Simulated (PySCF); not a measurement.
# C3H5F3Si: core binding energies at several levels of theory, part 4 of 4

PySCF 2.14.0. Atoms count from 0.

## 9. X-ray photoelectron lines: SCAN, X2C

Job settings and geometry (Å):

```
{"job": {"kind": "xps", "basis": "def2-TZVP"}, "charge": 0, "multiplicity": 1}
F     -2.095508    -1.284889    -0.269727
C     -1.516597    -0.075370    -0.160270
F     -1.617042     0.325734     1.130739
C     -0.064693    -0.138961    -0.543466
F      0.047199    -0.414989    -1.877297
C      0.844598     0.973316    -0.041319
Si     1.271266    -0.708539     0.656658
H     -2.076418     0.634992    -0.796965
H      1.509377     1.375817    -0.814069
H      0.386115     1.742341     0.590072
H      0.920892    -1.045885     2.055003
H      2.433338    -1.409446     0.064315
```

Method: delta-SCF UKS SCAN, def2-TZVP on the ionised atom, pcseg-1 elsewhere, spin-free X2C.

The program printed:

```text
ground state, core basis on atom 0 (F), 144 functions
  cycle   1  E = -706.87706683  |g| = 7.87e-01
  cycle   2  E = -706.68524300  |g| = 1.33e+00
  cycle   3  E = -706.98065778  |g| = 8.92e-02
  cycle   4  E = -706.98135145  |g| = 6.18e-02
  cycle   5  E = -706.98227036  |g| = 9.85e-03
  cycle   6  E = -706.98229351  |g| = 2.97e-03
  cycle   7  E = -706.98229780  |g| = 9.27e-04
  cycle   8  E = -706.98229709  |g| = 4.24e-04
  E(ground) = -707.01136859 Eh
hole in F 1s of atom 0
  cycle   1  E = -680.61175778  |g| = 2.46e+00
  cycle   2  E = -679.98351419  |g| = 2.13e+00
  cycle   3  E = -681.20978748  |g| = 7.49e-01
  cycle   4  E = -681.42800952  |g| = 3.39e-01
  cycle   5  E = -681.46926270  |g| = 1.15e-01
  cycle   6  E = -681.47324949  |g| = 4.52e-02
  cycle   7  E = -681.47399008  |g| = 9.88e-03
  cycle   8  E = -681.47402795  |g| = 4.17e-03
  cycle   9  E = -681.47403616  |g| = 6.25e-04
  cycle  10  E = -681.47403625  |g| = 3.36e-04
  E(ion) = -681.50987738 Eh   <S^2> = 0.7564   hole on atom = 1.000   binding energy = 693.931 eV
ground state, core basis on atom 1 (C), 144 functions
  cycle   1  E = -706.94886217  |g| = 8.82e-02
  cycle   2  E = -706.94642175  |g| = 1.51e-01
  cycle   3  E = -706.94999602  |g| = 9.55e-03
  cycle   4  E = -706.95001338  |g| = 3.81e-03
  cycle   5  E = -706.95001645  |g| = 9.72e-04
  cycle   6  E = -706.95001691  |g| = 3.05e-04
  E(ground) = -706.97735640 Eh
hole in C 1s of atom 1
  cycle   1  E = -695.53745271  |g| = 1.47e+00
  cycle   2  E = -690.04466124  |g| = 3.13e+00
  cycle   3  E = -695.73623448  |g| = 8.47e-01
  cycle   4  E = -695.96001111  |g| = 5.52e-01
  cycle   5  E = -696.06138087  |g| = 1.26e-01
  cycle   6  E = -696.06644562  |g| = 5.33e-02
  cycle   7  E = -696.06779043  |g| = 1.50e-02
  cycle   8  E = -696.06788497  |g| = 5.55e-03
  cycle   9  E = -696.06790087  |g| = 2.73e-03
  cycle  10  E = -696.06790281  |g| = 1.45e-03
  cycle  11  E = -696.06790461  |g| = 6.59e-04
  cycle  12  E = -696.06790450  |g| = 4.47e-04
  E(ion) = -696.09642708 Eh   <S^2> = 0.7700   hole on atom = 1.000   binding energy = 296.085 eV
ground state, core basis on atom 2 (F), 144 functions
  cycle   1  E = -706.98096558  |g| = 5.70e-02
  cycle   2  E = -706.98037469  |g| = 8.15e-02
  cycle   3  E = -706.98128469  |g| = 1.33e-02
  cycle   4  E = -706.98130677  |g| = 4.08e-03
  cycle   5  E = -706.98131310  |g| = 6.11e-04
  cycle   6  E = -706.98131329  |g| = 2.47e-04
  E(ground) = -707.01039429 Eh
hole in F 1s of atom 2
  cycle   1  E = -680.60189803  |g| = 2.46e+00
  cycle   2  E = -679.26248729  |g| = 2.27e+00
  cycle   3  E = -680.95905258  |g| = 1.01e+00
  cycle   4  E = -681.43299379  |g| = 3.05e-01
  cycle   5  E = -681.45217397  |g| = 1.78e-01
  cycle   6  E = -681.46160949  |g| = 6.62e-02
  cycle   7  E = -681.46315159  |g| = 1.46e-02
  cycle   8  E = -681.46325259  |g| = 5.51e-03
  cycle   9  E = -681.46326975  |g| = 8.15e-04
  cycle  10  E = -681.46327057  |g| = 6.16e-04
  cycle  11  E = -681.46326965  |g| = 1.42e-04
  E(ion) = -681.49864499 Eh   <S^2> = 0.7563   hole on atom = 1.000   binding energy = 694.210 eV
ground state, core basis on atom 3 (C), 144 functions
  cycle   1  E = -706.94980376  |g| = 8.01e-02
  cycle   2  E = -706.94792863  |g| = 1.35e-01
  cycle   3  E = -706.95076923  |g| = 8.77e-03
  cycle   4  E = -706.95078616  |g| = 3.30e-03
  cycle   5  E = -706.95078718  |g| = 7.70e-04
  cycle   6  E = -706.95078722  |g| = 3.69e-04
  E(ground) = -706.97793859 Eh
hole in C 1s of atom 3
  cycle   1  E = -695.61263794  |g| = 1.49e+00
  cycle   2  E = -693.65198913  |g| = 2.38e+00
  cycle   3  E = -696.04966454  |g| = 5.14e-01
  cycle   4  E = -696.13455351  |g| = 3.45e-01
  cycle   5  E = -696.17185976  |g| = 1.07e-01
  cycle   6  E = -696.17599160  |g| = 1.96e-02
  cycle   7  E = -696.17614953  |g| = 1.03e-02
  cycle   8  E = -696.17620288  |g| = 4.14e-03
  cycle   9  E = -696.17621609  |g| = 2.28e-03
  cycle  10  E = -696.17621955  |g| = 1.14e-03
  cycle  11  E = -696.17622035  |g| = 4.29e-04
  E(ion) = -696.20362829 Eh   <S^2> = 0.7741   hole on atom = 1.000   binding energy = 293.184 eV
ground state, core basis on atom 4 (F), 144 functions
  cycle   1  E = -706.98280531  |g| = 5.84e-02
  cycle   2  E = -706.98196170  |g| = 9.11e-02
  cycle   3  E = -706.98316430  |g| = 1.09e-02
  cycle   4  E = -706.98317952  |g| = 4.29e-03
  cycle   5  E = -706.98318387  |g| = 6.95e-04
  cycle   6  E = -706.98318378  |g| = 2.38e-04
  E(ground) = -707.01204141 Eh
hole in F 1s of atom 4
  cycle   1  E = -680.62243114  |g| = 2.46e+00
  cycle   2  E = -680.17505162  |g| = 2.07e+00
  cycle   3  E = -681.24885246  |g| = 7.04e-01
  cycle   4  E = -681.42783103  |g| = 3.89e-01
  cycle   5  E = -681.49224308  |g| = 9.98e-02
  cycle   6  E = -681.49485755  |g| = 4.80e-02
  cycle   7  E = -681.49569783  |g| = 7.45e-03
  cycle   8  E = -681.49572136  |g| = 3.20e-03
  cycle   9  E = -681.49572396  |g| = 1.73e-03
  cycle  10  E = -681.49572564  |g| = 2.54e-04
  E(ion) = -681.53076935 Eh   <S^2> = 0.7567   hole on atom = 1.000   binding energy = 693.381 eV
ground state, core basis on atom 5 (C), 144 functions
  cycle   1  E = -706.94456422  |g| = 6.86e-02
  cycle   2  E = -706.94306933  |g| = 1.18e-01
  cycle   3  E = -706.94528561  |g| = 6.44e-03
  cycle   4  E = -706.94529136  |g| = 3.11e-03
  cycle   5  E = -706.94529475  |g| = 7.81e-04
  cycle   6  E = -706.94529438  |g| = 2.58e-04
  E(ground) = -706.97320743 Eh
hole in C 1s of atom 5
  cycle   1  E = -695.68363892  |g| = 1.48e+00
  cycle   2  E = -694.87503748  |g| = 1.78e+00
  cycle   3  E = -696.15481727  |g| = 4.70e-01
  cycle   4  E = -696.21934332  |g| = 2.95e-01
  cycle   5  E = -696.24636680  |g| = 6.12e-02
  cycle   6  E = -696.24778805  |g| = 1.49e-02
  cycle   7  E = -696.24788319  |g| = 4.50e-03
  cycle   8  E = -696.24789165  |g| = 2.95e-03
  cycle   9  E = -696.24789765  |g| = 1.16e-03
  cycle  10  E = -696.24789801  |g| = 4.52e-04
  E(ion) = -696.27476530 Eh   <S^2> = 0.7687   hole on atom = 1.000   binding energy = 291.119 eV
ground state, core basis on atom 6 (Si), 146 functions
  cycle   1  E = -706.97028101  |g| = 3.83e-02
  cycle   2  E = -706.97026266  |g| = 2.92e-02
  cycle   3  E = -706.97039885  |g| = 1.09e-02
  cycle   4  E = -706.97043242  |g| = 2.04e-03
  cycle   5  E = -706.97043098  |g| = 7.33e-04
  cycle   6  E = -706.97043179  |g| = 2.53e-04
  E(ground) = -706.95690399 Eh
hole in Si 1s of atom 6
  cycle   1  E = -638.00719993  |g| = 2.95e+00
  cycle   2  E = -637.96586500  |g| = 1.76e+00
  cycle   3  E = -638.53366520  |g| = 7.99e-01
  cycle   4  E = -638.91778520  |g| = 2.62e-01
  cycle   5  E = -638.94282480  |g| = 1.26e-01
  cycle   6  E = -638.94985467  |g| = 2.58e-02
  cycle   7  E = -638.95003696  |g| = 1.20e-02
  cycle   8  E = -638.95008904  |g| = 3.02e-03
  cycle   9  E = -638.95009413  |g| = 1.30e-03
  cycle  10  E = -638.95009394  |g| = 7.68e-04
  cycle  11  E = -638.95009585  |g| = 4.03e-04
  E(ion) = -638.94528148 Eh   <S^2> = 0.7533   hole on atom = 1.000   binding energy = 1850.691 eV
hole in Si 2p of atom 6
  cycle   1  E = -702.68081024  |g| = 1.18e+00
  cycle   2  E = -702.44279513  |g| = 1.10e+00
  cycle   3  E = -702.89769528  |g| = 4.21e-01
  cycle   4  E = -702.99372391  |g| = 1.28e-01
  cycle   5  E = -702.99951289  |g| = 5.44e-02
  cycle   6  E = -703.00073112  |g| = 1.66e-02
  cycle   7  E = -703.00083270  |g| = 4.27e-03
  cycle   8  E = -703.00083796  |g| = 1.46e-03
  cycle   9  E = -703.00083988  |g| = 6.38e-04
  cycle  10  E = -703.00083947  |g| = 2.43e-04
  E(ion) = -703.00057574 Eh   <S^2> = 0.7518   hole on atom = 1.002   binding energy = 107.657 eV
  2p3/2 = 107.427 eV   2p1/2 = 108.038 eV
```


The holes in one table. −ε is the ground-state orbital energy:

```csv
hole,stands for,environment,ΔSCF (eV; 2p as the shell's mean),−ε (eV),⟨S²⟩
F1s on F0,F0,fluorine of a CF2 group,693.93,667.2,0.756
C1s on C1,C1,sp3 CH bonded to 2 F,296.09,278.2,0.770
F1s on F2,F2,fluorine of a CF2 group,694.21,667.5,0.756
C1s on C3,C3,three-membered-ring carbon bearing a halogen,293.18,276.1,0.774
F1s on F4,F4,fluorine on an sp3 carbon,693.38,667.0,0.757
C1s on C5,C5,three-membered-ring carbon,291.12,274.1,0.769
Si1s on Si6,Si6,"silicon bonded to 2 C, 2 H, in a 3-membered ring",1850.69,1794.8,0.753
Si2p on Si6,Si6,"silicon bonded to 2 C, 2 H, in a 3-membered ring",107.63,96.8,0.752
```

With the spin-orbit splitting: Si6 2p3/2 107.43, 2p1/2 108.04 eV. The table gives each 2p level as the mean over the whole 2p shell (two parts 2p3/2, one part 2p1/2), which differs a little from the single hole in the log.

## 10. X-ray photoelectron lines: SCAN, non-relativistic

The job, as its differences from that of step 9:

```diff
@@ -1,2 +1,2 @@
-{"job": {"kind": "xps", "basis": "def2-TZVP"}, "charge": 0, "multiplicity": 1}
+{"job": {"kind": "xps", "x2c": false}, "charge": 0, "multiplicity": 1}
 F     -2.095508    -1.284889    -0.269727
```

Level: delta-SCF UKS SCAN, pcX-2 on the ionised atom, pcseg-1 elsewhere, non-relativistic.

The program printed:

```text
ground state, core basis on atom 0 (F), 158 functions
  cycle   1  E = -706.03648625  |g| = 7.85e-01
  cycle   2  E = -705.84989985  |g| = 1.32e+00
  cycle   3  E = -706.13834183  |g| = 8.87e-02
  cycle   4  E = -706.13887922  |g| = 6.54e-02
  cycle   5  E = -706.13988289  |g| = 1.05e-02
  cycle   6  E = -706.13991192  |g| = 3.13e-03
  cycle   7  E = -706.13991250  |g| = 1.06e-03
  cycle   8  E = -706.13991348  |g| = 4.13e-04
  E(ground) = -706.16935261 Eh
hole in F 1s of atom 0
  cycle   1  E = -679.79447778  |g| = 2.57e+00
  cycle   2  E = -679.12286220  |g| = 2.40e+00
  cycle   3  E = -680.44708154  |g| = 7.10e-01
  cycle   4  E = -680.62157517  |g| = 3.80e-01
  cycle   5  E = -680.67715380  |g| = 1.09e-01
  cycle   6  E = -680.68066441  |g| = 4.53e-02
  cycle   7  E = -680.68140880  |g| = 1.04e-02
  cycle   8  E = -680.68144748  |g| = 4.65e-03
  cycle   9  E = -680.68145999  |g| = 6.79e-04
  cycle  10  E = -680.68145975  |g| = 3.55e-04
  E(ion) = -680.71751332 Eh   <S^2> = 0.7571   hole on atom = 1.000   binding energy = 692.580 eV
ground state, core basis on atom 1 (C), 158 functions
  cycle   1  E = -706.10608447  |g| = 9.28e-02
  cycle   2  E = -706.10379498  |g| = 1.46e-01
  cycle   3  E = -706.10712711  |g| = 1.33e-02
  cycle   4  E = -706.10714504  |g| = 8.80e-03
  cycle   5  E = -706.10716264  |g| = 1.41e-03
  cycle   6  E = -706.10716366  |g| = 3.85e-04
  E(ground) = -706.13431975 Eh
hole in C 1s of atom 1
  cycle   1  E = -694.69440045  |g| = 1.50e+00
  cycle   2  E = -689.03265375  |g| = 3.35e+00
  cycle   3  E = -694.94054627  |g| = 8.17e-01
  cycle   4  E = -695.13769016  |g| = 5.49e-01
  cycle   5  E = -695.23254345  |g| = 1.32e-01
  cycle   6  E = -695.23861405  |g| = 4.61e-02
  cycle   7  E = -695.23958014  |g| = 1.51e-02
  cycle   8  E = -695.23966459  |g| = 6.89e-03
  cycle   9  E = -695.23968632  |g| = 2.82e-03
  cycle  10  E = -695.23969097  |g| = 1.49e-03
  cycle  11  E = -695.23969124  |g| = 6.99e-04
  cycle  12  E = -695.23969203  |g| = 4.56e-04
  E(ion) = -695.26844149 Eh   <S^2> = 0.7715   hole on atom = 1.000   binding energy = 295.676 eV
ground state, core basis on atom 2 (F), 158 functions
  cycle   1  E = -706.13865936  |g| = 6.33e-02
  cycle   2  E = -706.13835370  |g| = 5.83e-02
  cycle   3  E = -706.13871301  |g| = 3.00e-02
  cycle   4  E = -706.13883424  |g| = 3.99e-03
  cycle   5  E = -706.13883875  |g| = 7.21e-04
  cycle   6  E = -706.13883677  |g| = 2.55e-04
  E(ground) = -706.16832279 Eh
hole in F 1s of atom 2
  cycle   1  E = -679.78493206  |g| = 2.57e+00
  cycle   2  E = -678.41697386  |g| = 2.54e+00
  cycle   3  E = -680.22029638  |g| = 9.55e-01
  cycle   4  E = -680.63664263  |g| = 3.22e-01
  cycle   5  E = -680.66028308  |g| = 1.75e-01
  cycle   6  E = -680.66941245  |g| = 6.16e-02
  cycle   7  E = -680.67072610  |g| = 1.48e-02
  cycle   8  E = -680.67083288  |g| = 5.03e-03
  cycle   9  E = -680.67084722  |g| = 8.67e-04
  cycle  10  E = -680.67084807  |g| = 6.03e-04
  cycle  11  E = -680.67084882  |g| = 1.63e-04
  E(ion) = -680.70637763 Eh   <S^2> = 0.7569   hole on atom = 1.000   binding energy = 692.855 eV
ground state, core basis on atom 3 (C), 158 functions
  cycle   1  E = -706.10642280  |g| = 8.99e-02
  cycle   2  E = -706.10453259  |g| = 1.36e-01
  cycle   3  E = -706.10739111  |g| = 1.41e-02
  cycle   4  E = -706.10741423  |g| = 7.90e-03
  cycle   5  E = -706.10742984  |g| = 1.29e-03
  cycle   6  E = -706.10743036  |g| = 3.96e-04
  E(ground) = -706.13443368 Eh
hole in C 1s of atom 3
  cycle   1  E = -694.77124680  |g| = 1.52e+00
  cycle   2  E = -692.62588664  |g| = 2.58e+00
  cycle   3  E = -695.24045997  |g| = 4.87e-01
  cycle   4  E = -695.29978016  |g| = 3.84e-01
  cycle   5  E = -695.34672213  |g| = 1.09e-01
  cycle   6  E = -695.35086202  |g| = 2.10e-02
  cycle   7  E = -695.35100305  |g| = 1.42e-02
  cycle   8  E = -695.35108947  |g| = 4.17e-03
  cycle   9  E = -695.35109922  |g| = 2.37e-03
  cycle  10  E = -695.35110183  |g| = 1.22e-03
  cycle  11  E = -695.35110334  |g| = 4.37e-04
  E(ion) = -695.37869195 Eh   <S^2> = 0.7749   hole on atom = 1.000   binding energy = 292.679 eV
ground state, core basis on atom 4 (F), 158 functions
  cycle   1  E = -706.14079217  |g| = 6.40e-02
  cycle   2  E = -706.14035064  |g| = 6.62e-02
  cycle   3  E = -706.14088752  |g| = 2.85e-02
  cycle   4  E = -706.14099835  |g| = 3.81e-03
  cycle   5  E = -706.14100325  |g| = 1.03e-03
  cycle   6  E = -706.14100287  |g| = 2.51e-04
  E(ground) = -706.17020461 Eh
hole in F 1s of atom 4
  cycle   1  E = -679.80550675  |g| = 2.58e+00
  cycle   2  E = -679.32459912  |g| = 2.33e+00
  cycle   3  E = -680.49535421  |g| = 6.53e-01
  cycle   4  E = -680.61816789  |g| = 4.32e-01
  cycle   5  E = -680.70058733  |g| = 9.06e-02
  cycle   6  E = -680.70260057  |g| = 4.88e-02
  cycle   7  E = -680.70346331  |g| = 8.42e-03
  cycle   8  E = -680.70349296  |g| = 3.32e-03
  cycle   9  E = -680.70349713  |g| = 1.81e-03
  cycle  10  E = -680.70349835  |g| = 3.08e-04
  E(ion) = -680.73863269 Eh   <S^2> = 0.7573   hole on atom = 1.000   binding energy = 692.028 eV
ground state, core basis on atom 5 (C), 158 functions
  cycle   1  E = -706.10082232  |g| = 7.85e-02
  cycle   2  E = -706.09932737  |g| = 1.18e-01
  cycle   3  E = -706.10152972  |g| = 1.29e-02
  cycle   4  E = -706.10154956  |g| = 6.58e-03
  cycle   5  E = -706.10155798  |g| = 1.33e-03
  cycle   6  E = -706.10155805  |g| = 2.75e-04
  E(ground) = -706.12923091 Eh
hole in C 1s of atom 5
  cycle   1  E = -694.84286831  |g| = 1.51e+00
  cycle   2  E = -693.98281987  |g| = 1.95e+00
  cycle   3  E = -695.35775183  |g| = 4.12e-01
  cycle   4  E = -695.39338680  |g| = 3.05e-01
  cycle   5  E = -695.42223847  |g| = 6.39e-02
  cycle   6  E = -695.42362724  |g| = 1.45e-02
  cycle   7  E = -695.42370270  |g| = 7.04e-03
  cycle   8  E = -695.42372355  |g| = 3.18e-03
  cycle   9  E = -695.42372793  |g| = 1.21e-03
  cycle  10  E = -695.42372671  |g| = 5.77e-04
  cycle  11  E = -695.42372981  |g| = 2.66e-04
  E(ion) = -695.45064184 Eh   <S^2> = 0.7702   hole on atom = 1.000   binding energy = 290.579 eV
ground state, core basis on atom 6 (Si), 169 functions
  cycle   1  E = -706.13745993  |g| = 2.48e-02
  cycle   2  E = -706.13744418  |g| = 1.65e-02
  cycle   3  E = -706.13748789  |g| = 1.00e-02
  cycle   4  E = -706.13751612  |g| = 2.08e-03
  cycle   5  E = -706.13751749  |g| = 5.54e-04
  cycle   6  E = -706.13751604  |g| = 1.87e-04
  E(ground) = -706.12453249 Eh
hole in Si 1s of atom 6
  cycle   1  E = -637.36155026  |g| = 4.32e+00
  cycle   2  E = -637.33437897  |g| = 2.18e+00
  cycle   3  E = -637.87872786  |g| = 9.41e-01
  cycle   4  E = -638.33436772  |g| = 4.15e-01
  cycle   5  E = -638.40849058  |g| = 1.58e-01
  cycle   6  E = -638.41851480  |g| = 4.10e-02
  cycle   7  E = -638.41888256  |g| = 2.27e-02
  cycle   8  E = -638.41907173  |g| = 4.75e-03
  cycle   9  E = -638.41908110  |g| = 1.95e-03
  cycle  10  E = -638.41908264  |g| = 8.39e-04
  cycle  11  E = -638.41908319  |g| = 5.07e-04
  cycle  12  E = -638.41908265  |g| = 2.37e-04
  E(ion) = -638.41372654 Eh   <S^2> = 0.7536   hole on atom = 1.000   binding energy = 1842.505 eV
hole in Si 2p of atom 6
  cycle   1  E = -701.85149433  |g| = 1.23e+00
  cycle   2  E = -701.60961993  |g| = 1.18e+00
  cycle   3  E = -702.08501173  |g| = 4.03e-01
  cycle   4  E = -702.16862897  |g| = 1.40e-01
  cycle   5  E = -702.17560287  |g| = 5.76e-02
  cycle   6  E = -702.17697583  |g| = 1.65e-02
  cycle   7  E = -702.17705527  |g| = 6.80e-03
  cycle   8  E = -702.17707031  |g| = 1.97e-03
  cycle   9  E = -702.17707310  |g| = 6.71e-04
  cycle  10  E = -702.17707411  |g| = 3.18e-04
  E(ion) = -702.17621803 Eh   <S^2> = 0.7521   hole on atom = 1.002   binding energy = 107.439 eV
  2p3/2 = 107.210 eV   2p1/2 = 107.826 eV
```


Binding energies by hole, beside the orbital energy of the ground state; the difference holds orbital relaxation and, for a density functional, its self-interaction error:

```csv
hole,stands for,environment,ΔSCF (eV; 2p as the shell's mean),−ε (eV),⟨S²⟩
F1s on F0,F0,fluorine of a CF2 group,692.58,666.6,0.757
C1s on C1,C1,sp3 CH bonded to 2 F,295.68,278.2,0.772
F1s on F2,F2,fluorine of a CF2 group,692.85,666.8,0.757
C1s on C3,C3,three-membered-ring carbon bearing a halogen,292.68,276.1,0.775
F1s on F4,F4,fluorine on an sp3 carbon,692.03,666.3,0.757
C1s on C5,C5,three-membered-ring carbon,290.58,274.0,0.770
Si1s on Si6,Si6,"silicon bonded to 2 C, 2 H, in a 3-membered ring",1842.50,1789.7,0.754
Si2p on Si6,Si6,"silicon bonded to 2 C, 2 H, in a 3-membered ring",107.42,96.7,0.752
```

With the spin-orbit splitting: Si6 2p3/2 107.21, 2p1/2 107.83 eV. The table gives each 2p level as the mean over the whole 2p shell (two parts 2p3/2, one part 2p1/2), which differs a little from the single hole in the log.

## 11. Results

The summary covers parts 1 to 4.

```
                                           quantity                               value
                                        point group                                  C1
               rotational constants (main isotopes)                2.91, 1.84, 1.52 GHz
                   F1s binding energies, SCAN/pcX-2  F2 693.49, F0 693.22, F4 692.67 eV
                   C1s binding energies, SCAN/pcX-2  C1 295.77, C3 292.78, C5 290.68 eV
                  Si1s binding energies, SCAN/pcX-2                      Si6 1846.85 eV
                  Si2p binding energies, SCAN/pcX-2                       Si6 107.37 eV
                  F1s binding energies, B3LYP/pcX-2  F2 693.15, F0 692.90, F4 692.33 eV
                  C1s binding energies, B3LYP/pcX-2  C1 295.84, C3 292.78, C5 290.71 eV
                 Si1s binding energies, B3LYP/pcX-2                      Si6 1845.52 eV
                 Si2p binding energies, B3LYP/pcX-2                       Si6 107.36 eV
                   F1s binding energies, PBE0/pcX-2  F2 692.58, F0 692.32, F4 691.77 eV
                   C1s binding energies, PBE0/pcX-2  C1 295.29, C3 292.33, C5 290.23 eV
                  Si1s binding energies, PBE0/pcX-2                      Si6 1844.68 eV
                  Si2p binding energies, PBE0/pcX-2                       Si6 107.03 eV
                    F1s binding energies, PBE/pcX-2  F2 692.24, F0 692.00, F4 691.51 eV
                    C1s binding energies, PBE/pcX-2  C1 294.62, C3 291.86, C5 289.84 eV
                   Si1s binding energies, PBE/pcX-2                      Si6 1843.47 eV
                   Si2p binding energies, PBE/pcX-2                       Si6 106.64 eV
                     F1s binding energies, HF/pcX-2  F2 692.75, F0 692.48, F4 691.74 eV
                     C1s binding energies, HF/pcX-2  C1 296.19, C3 292.63, C5 290.43 eV
                    Si1s binding energies, HF/pcX-2                      Si6 1847.84 eV
                    Si2p binding energies, HF/pcX-2                       Si6 106.93 eV
                   F1s binding energies, SCAN/pcX-1  F2 693.68, F0 693.37, F4 692.79 eV
                   C1s binding energies, SCAN/pcX-1  C1 295.78, C3 292.78, C5 290.68 eV
                  Si1s binding energies, SCAN/pcX-1                      Si6 1846.91 eV
                  Si2p binding energies, SCAN/pcX-1                       Si6 107.53 eV
               F1s binding energies, SCAN/def2-TZVP  F2 694.21, F0 693.93, F4 693.38 eV
               C1s binding energies, SCAN/def2-TZVP  C1 296.09, C3 293.18, C5 291.12 eV
              Si1s binding energies, SCAN/def2-TZVP                      Si6 1850.69 eV
              Si2p binding energies, SCAN/def2-TZVP                       Si6 107.63 eV
 F1s binding energies, SCAN/pcX-2, non-relativistic  F2 692.85, F0 692.58, F4 692.03 eV
 C1s binding energies, SCAN/pcX-2, non-relativistic  C1 295.68, C3 292.68, C5 290.58 eV
Si1s binding energies, SCAN/pcX-2, non-relativistic                      Si6 1842.50 eV
Si2p binding energies, SCAN/pcX-2, non-relativistic                       Si6 107.42 eV
```

Single values in the summary come from the first sound run of each kind (SCAN/pcX-2), which need not be the best level. The start of the PBE0/def2-SVP relaxation was shaken at random by about 0.01 Å, so part of the energy gained, and of the first lengths quoted, undoes that. At SCAN/pcX-2: The F1s levels kept as sound span 0.83 eV, from F4 (fluorine on an sp3 carbon) up to F2 (fluorine of a CF2 group). At B3LYP/pcX-2: F2 (fluorine of a CF2 group) binds its F1s electron 0.82 eV more tightly than F4 (fluorine on an sp3 carbon). At PBE0/pcX-2: F2 (fluorine of a CF2 group) binds its F1s electron 0.81 eV more tightly than F4 (fluorine on an sp3 carbon). At PBE0/pcX-2: C1 (sp3 CH bonded to 2 F) binds its C1s electron 5.06 eV more tightly than C5 (three-membered-ring carbon). At PBE/pcX-2: F2 (fluorine of a CF2 group) binds its F1s electron 0.73 eV more tightly than F4 (fluorine on an sp3 carbon). At PBE/pcX-2: The C1s levels kept as sound span 4.78 eV, from C5 (three-membered-ring carbon) up to C1 (sp3 CH bonded to 2 F). At HF/pcX-2: F2 (fluorine of a CF2 group) binds its F1s electron 1.00 eV more tightly than F4 (fluorine on an sp3 carbon). At SCAN/def2-TZVP: The C1s levels kept as sound span 4.97 eV, from C5 (three-membered-ring carbon) up to C1 (sp3 CH bonded to 2 F).

Timing: 9 timed runs behind this (inputs of 12 atoms) needed 38 to 81 s of wall time each (median 60 s), on one thread of Arm Neoverse V1. The hosts were shared, so the times are rough.
